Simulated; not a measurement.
# CHIN radical: geometry and frequencies at several levels

Aim: geometry and frequencies at several levels, for CHIN radical, with the cost of each level. Spin multiplicity 2.

Program: an electronic-structure code. Level of theory: the levels named in each step. These are calculated values, not measurements.

### Step 1. The system as given

Bond lengths: C1–N2 1.137 Å, C1–H4 1.061 Å. Angles: N2–C1–H4 179.9°.

Structure file:

```xyz
4

C    -0.4840    2.0868   -2.4082
N    -0.6371    3.0013   -3.0661
I     0.1188   -0.5386    0.5806
H    -0.3411    1.2345   -1.7934
```

### Step 2. A rough first relaxation, PBE-D4/def2-SVP

This run stands in another session on the same molecule. It ended at:

```xyz
4

C    -0.4840    2.1274   -2.3915
N    -0.6561    2.9283   -3.2235
I     0.1198   -0.6510    0.5409
H    -0.3231    1.3794   -1.6130
```

### Step 3. Relaxation, HF/def2-SVP

input.yaml

```yaml
crystal:
  periodic: [false, false, false]
  atoms:
    - { symbol: C, position_ang: [-0.48399434, 2.12741405, -2.39149114] }
    - { symbol: "N", position_ang: [-0.65605525, 2.92827837, -3.2234744] }
    - { symbol: I, position_ang: [0.11977329, -0.6510365, 0.54092322] }
    - { symbol: H, position_ang: [-0.3230837, 1.37941407, -1.61304768] }
magnetization:
  spin_polarized: true
  initial_magnetization: 1
basis:
  gaussian: { orbitals: def2-SVP }
hamiltonian:
  xc: hf
relax:
  f_tol: 0.002
  max_steps: 150
```

The run is started by

```
> dft run input.yaml --threads 2 --pin off --max-ram 5120MiB --backend cpu --events-out ev --progress --plain --runs-dir out
```

Standard output, shortened:

```text
Warning: RAYON_NUM_THREADS=2 ignored (pool sized by the plan → 2); use --threads N
[...]
Functional definition: HF
[...]
752 factors; integrals over basis functions are off by at most 2.1e-4 eV
[...]
mean field -10597.40697434 eV, -389.4475231265 hartree, gradient 2.5e-9 eV, S^2 0.756038; 5 other end points of the search recorded, 0 dependent functions left out
[...]
reference -10597.40697434 eV, -389.4475231265 hartree; 20, 19 occupied and 39, 40 virtual orbitals, 752 factors
relax step   1: F+E_penalty+E_count = -10597.40697434 eV  Δ(F+E_penalty+E_count) = +0.000e0 eV  max|allowed force component| = 3.545e0 eV/Å  Δτ_max = 0.0000 Å  (1135 SCF iters, accepted)
[...]
relax step   7: F+E_penalty+E_count = -10597.53314192 eV  Δ(F+E_penalty+E_count) = -1.187e-4 eV  max|allowed force component| = 1.317e-3 eV/Å  Δτ_max = 0.0296 Å  (171 SCF iters, accepted)
[...]
relax step   8: F+E_penalty+E_count = -10597.53314858 eV  Δ(F+E_penalty+E_count) = -6.654e-6 eV  max|allowed force component| = 8.590e-4 eV/Å  Δτ_max = 0.0083 Å  (174 SCF iters, accepted)
752 factors; integrals over basis functions are off by at most 1.5e-4 eV
[...]
mean field -10597.53314858 eV, -389.4521599442 hartree, gradient 1.2e-7 eV, S^2 0.755925; 5 other end points of the search recorded, 0 dependent functions left out
[...]
reference -10597.53314858 eV, -389.4521599442 hartree; 20, 19 occupied and 39, 40 virtual orbitals, 752 factors
Total energy: -10597.53314858 eV, -389.4521599442 hartree
Atom 0 at    -0.502897     2.215533    -2.482834 Å, force    -0.000169     0.000859    -0.000788 eV/Å
Atom 1 at    -0.669874     2.988251    -3.292071 Å, force    -0.000007    -0.000050    -0.000066 eV/Å
Atom 2 at     0.174400    -0.904581     0.805358 Å, force     0.000014    -0.000094     0.000059 eV/Å
Atom 3 at    -0.344989     1.484867    -1.717543 Å, force     0.000161    -0.000715     0.000795 eV/Å
Dipole moment:     0.107721    -0.498213     0.522170 e Å
```

Run time: 57 s. Hardware: 2 threads of Intel Xeon at 2.50GHz (Skylake/Cascade Lake), shared host; peak memory 0.18 GiB.

The steps of the relaxation:

| step | energy from step 1 (eV) | largest force component (eV/Å) |
| --- | --- | --- |
| 1 | 0.0000 | 3.5451 |
| 2 | -0.1013 | 1.0537 |
| 3 | -0.1123 | 0.0702 |
| 4 | -0.1219 | 0.0996 |
| 5 | -0.1252 | 0.0110 |
| 6 | -0.1260 | 0.0046 |
| 7 | -0.1262 | 0.0013 |
| 8 | -0.1262 | 0.0009 |

Step 1 is the start.

Before: Bond lengths: C1–N2 1.168 Å, C1–H4 1.091 Å. Angles: N2–C1–H4 179.9°.

After: Bond lengths: C1–N2 1.131 Å, C1–H4 1.070 Å. Angles: N2–C1–H4 180.0°.

### Step 4. Frequencies, HF/def2-SVP

input.yaml

```yaml
crystal:
  periodic: [false, false, false]
  atoms:
    - { symbol: C, position_ang: [-0.50289674, 2.21553304, -2.48283433] }
    - { symbol: "N", position_ang: [-0.66987426, 2.98825102, -3.29207072] }
    - { symbol: I, position_ang: [0.17440039, -0.90458135, 0.80535805] }
    - { symbol: H, position_ang: [-0.34498939, 1.48486729, -1.717543] }
magnetization:
  spin_polarized: true
  initial_magnetization: 1
basis:
  gaussian: { orbitals: def2-SVP }
hamiltonian:
  xc: hf
phonons: {}
```

The run is started by

```
> dft run input.yaml --threads 2 --pin off --max-ram 5120MiB --backend cpu --events-out ev --progress --plain --runs-dir out
```

Standard output, shortened:

```text
Warning: RAYON_NUM_THREADS=2 ignored (pool sized by the plan → 2); use --threads N
[...]
Functional definition: HF
[...]
748 factors; integrals over basis functions are off by at most 4.1e-4 eV
[...]
mean field -10597.53314483 eV, -389.4521598067 hartree, gradient 6.9e-8 eV, S^2 0.755925; 4 other end points of the search recorded, 0 dependent functions left out
[...]
reference -10597.53314483 eV, -389.4521598067 hartree; 20, 19 occupied and 39, 40 virtual orbitals, 748 factors
[...]
748 factors; integrals over basis functions are off by at most 4.2e-4 eV
mean field -10597.53279998 eV, -389.4521471335 hartree, gradient 2.0e-6 eV, S^2 0.755926; 0 other end points of the search recorded, 0 dependent functions left out
[...]
reference -10597.53279998 eV, -389.4521471335 hartree; 20, 19 occupied and 39, 40 virtual orbitals, 748 factors
[...]
748 factors; integrals over basis functions are off by at most 4.1e-4 eV
[...]
748 factors; integrals over basis functions are off by at most 4.1e-4 eV
[...]
mean field -10597.53310740 eV, -389.4521584311 hartree, gradient 2.1e-6 eV, S^2 0.755925; 0 other end points of the search recorded, 0 dependent functions left out
[...]
reference -10597.53310740 eV, -389.4521584311 hartree; 20, 19 occupied and 39, 40 virtual orbitals, 748 factors
WARN: phonons: 2 modes above zero are rigid motions of the cell's bodies and no vibrations: the zero-point energy, free energy, entropy and heat capacity leave them out. With what each would have added to F at 1000 K, by the weight of its row in the mesh: 0.05 cm⁻¹ (-0.824 eV; rigid [...]
Total energy: -10597.53314483 eV, -389.4521598067 hartree
Atom 0 at    -0.502897     2.215533    -2.482834 Å, force    -0.000167     0.000852    -0.000780 eV/Å
Atom 1 at    -0.669874     2.988251    -3.292071 Å, force    -0.000007    -0.000047    -0.000069 eV/Å
Atom 2 at     0.174400    -0.904581     0.805358 Å, force     0.000014    -0.000094     0.000059 eV/Å
Atom 3 at    -0.344989     1.484867    -1.717543 Å, force     0.000161    -0.000711     0.000791 eV/Å
Dipole moment:     0.107721    -0.498213     0.522170 e Å
Vibrations: 32.62 34.86 41.17 882.74 882.91 2437.52 3616.51 cm⁻¹, zero-point energy 0.491494 eV
```

It took 27 s on 2 threads of Intel Xeon at 2.50GHz (Skylake/Cascade Lake), shared host; peak memory 0.18 GiB.

Harmonic frequencies (cm⁻¹; negative: imaginary): 33, 35, 41, 883, 883, 2438, 3617.

### Step 5. Relaxation, LDA/def2-SVP

input.yaml

```yaml
crystal:
  periodic: [false, false, false]
  atoms:
    - { symbol: C, position_ang: [-0.48399434, 2.12741405, -2.39149114] }
    - { symbol: "N", position_ang: [-0.65605525, 2.92827837, -3.2234744] }
    - { symbol: I, position_ang: [0.11977329, -0.6510365, 0.54092322] }
    - { symbol: H, position_ang: [-0.3230837, 1.37941407, -1.61304768] }
magnetization:
  spin_polarized: true
  initial_magnetization: 1
basis:
  gaussian: { orbitals: def2-SVP }
hamiltonian:
  xc: lda
relax:
  f_tol: 0.002
  max_steps: 150
```

The run is started by

```
> dft run input.yaml --threads 2 --pin off --max-ram 5120MiB --backend cpu --events-out ev --progress --plain --runs-dir out
```

Standard output, shortened:

```text
Warning: RAYON_NUM_THREADS=2 ignored (pool sized by the plan → 2); use --threads N
[...]
Functional definition: SPW92
[...]
704 factors; their error is unknown
[...]
mean field -10606.45937478 eV, -389.7801927070 hartree, gradient 6.9e-10 eV, S^2 0.750552; 5 other end points of the search recorded, 0 dependent functions left out
[...]
reference -10606.45939777 eV, -389.7801935515 hartree; 20, 19 occupied and 39, 40 virtual orbitals, 704 factors
relax step   1: F+E_penalty+E_count = -10606.45937478 eV  Δ(F+E_penalty+E_count) = +0.000e0 eV  max|allowed force component| = 6.094e-1 eV/Å  Δτ_max = 0.0000 Å  (745 SCF iters, accepted)
[...]
relax step   5: F+E_penalty+E_count = -10606.47207204 eV  Δ(F+E_penalty+E_count) = -1.686e-4 eV  max|allowed force component| = 2.890e-3 eV/Å  Δτ_max = 0.0204 Å  (92 SCF iters, accepted)
[...]
relax step   6: F+E_penalty+E_count = -10606.47207450 eV  Δ(F+E_penalty+E_count) = -2.460e-6 eV  max|allowed force component| = 5.808e-4 eV/Å  Δτ_max = 0.0019 Å  (85 SCF iters, accepted)
704 factors; their error is unknown
[...]
mean field -10606.47207450 eV, -389.7806594128 hartree, gradient 5.1e-6 eV, S^2 0.750556; 6 other end points of the search recorded, 0 dependent functions left out
[...]
reference -10606.47209717 eV, -389.7806602458 hartree; 20, 19 occupied and 39, 40 virtual orbitals, 704 factors
Total energy: -10606.47209717 eV, -389.7806602458 hartree
Atom 0 at    -0.476229     2.092664    -2.353375 Å, force     0.000056     0.000502     0.000581 eV/Å
Atom 1 at    -0.647713     2.886425    -3.184372 Å, force    -0.000036    -0.000405    -0.000411 eV/Å
Atom 2 at     0.094606    -0.537485     0.417760 Å, force    -0.000021    -0.000071    -0.000170 eV/Å
Atom 3 at    -0.314023     1.342467    -1.567103 Å, force     0.000002    -0.000026     0.000000 eV/Å
Dipole moment:     0.109087    -0.504162     0.528940 e Å
```

It took 34 s on 2 threads of Intel Xeon at 2.50GHz (Skylake/Cascade Lake), shared host; peak memory 0.15 GiB.

Step by step:

```csv
step,energy from step 1 (eV),largest force component (eV/Å)
1,0.0000,0.6094
2,-0.0045,0.0746
3,-0.0119,0.1489
4,-0.0125,0.0124
5,-0.0127,0.0029
6,-0.0127,0.0006
```

Step 1 is the start.

Before: Bond lengths: C1–N2 1.168 Å, C1–H4 1.091 Å. Angles: N2–C1–H4 179.9°.

After: Bond lengths: C1–N2 1.162 Å, C1–H4 1.099 Å. Angles: N2–C1–H4 180.0°.

### Step 6. Frequencies, LDA/def2-SVP

input.yaml

```yaml
crystal:
  periodic: [false, false, false]
  atoms:
    - { symbol: C, position_ang: [-0.47622925, 2.09266389, -2.35337528] }
    - { symbol: "N", position_ang: [-0.64771302, 2.88642467, -3.18437241] }
    - { symbol: I, position_ang: [0.09460552, -0.53748538, 0.41776043] }
    - { symbol: H, position_ang: [-0.31402324, 1.34246681, -1.56710275] }
magnetization:
  spin_polarized: true
  initial_magnetization: 1
basis:
  gaussian: { orbitals: def2-SVP }
hamiltonian:
  xc: lda
phonons: {}
```

The run is started by

```
> dft run input.yaml --threads 2 --pin off --max-ram 5120MiB --backend cpu --events-out ev --progress --plain --runs-dir out
```

Standard output, shortened:

```text
Warning: RAYON_NUM_THREADS=2 ignored (pool sized by the plan → 2); use --threads N
[...]
Functional definition: SPW92
[...]
704 factors; their error is unknown
[...]
mean field -10606.47207451 eV, -389.7806594133 hartree, gradient 8.2e-12 eV, S^2 0.750556; 7 other end points of the search recorded, 0 dependent functions left out
[...]
reference -10606.47209719 eV, -389.7806602466 hartree; 20, 19 occupied and 39, 40 virtual orbitals, 704 factors
[...]
704 factors; their error is unknown
mean field -10606.47204584 eV, -389.7806583597 hartree, gradient 6.7e-7 eV, S^2 0.750555; 0 other end points of the search recorded, 0 dependent functions left out
[...]
reference -10606.47206852 eV, -389.7806591930 hartree; 20, 19 occupied and 39, 40 virtual orbitals, 704 factors
[...]
704 factors; their error is unknown
[...]
reference -10606.47204008 eV, -389.7806581478 hartree; 20, 19 occupied and 39, 40 virtual orbitals, 704 factors
[...]
704 factors; their error is unknown
mean field -10606.47201707 eV, -389.7806573024 hartree, gradient 2.0e-6 eV, S^2 0.750555; 0 other end points of the search recorded, 0 dependent functions left out
[...]
reference -10606.47203974 eV, -389.7806581356 hartree; 20, 19 occupied and 39, 40 virtual orbitals, 704 factors
Total energy: -10606.47209719 eV, -389.7806602466 hartree
Atom 0 at    -0.476229     2.092664    -2.353375 Å, force     0.000076     0.000495     0.000569 eV/Å
Atom 1 at    -0.647713     2.886425    -3.184372 Å, force    -0.000030    -0.000408    -0.000414 eV/Å
Atom 2 at     0.094606    -0.537485     0.417760 Å, force    -0.000007    -0.000076    -0.000177 eV/Å
Atom 3 at    -0.314023     1.342467    -1.567103 Å, force    -0.000039    -0.000012     0.000022 eV/Å
Dipole moment:     0.109078    -0.504160     0.528945 e Å
Vibrations: 81.57 83.31 90.46 809.28 813.66 2156.01 3240.34 cm⁻¹, zero-point energy 0.450969 eV
```

Wall time 27 s (2 threads of Intel Xeon at 2.50GHz (Skylake/Cascade Lake), shared host); peak memory 0.13 GiB.

Harmonic frequencies (cm⁻¹; negative: imaginary): 82, 83, 90, 809, 814, 2156, 3240.

(Continued in part 2 of 2.)
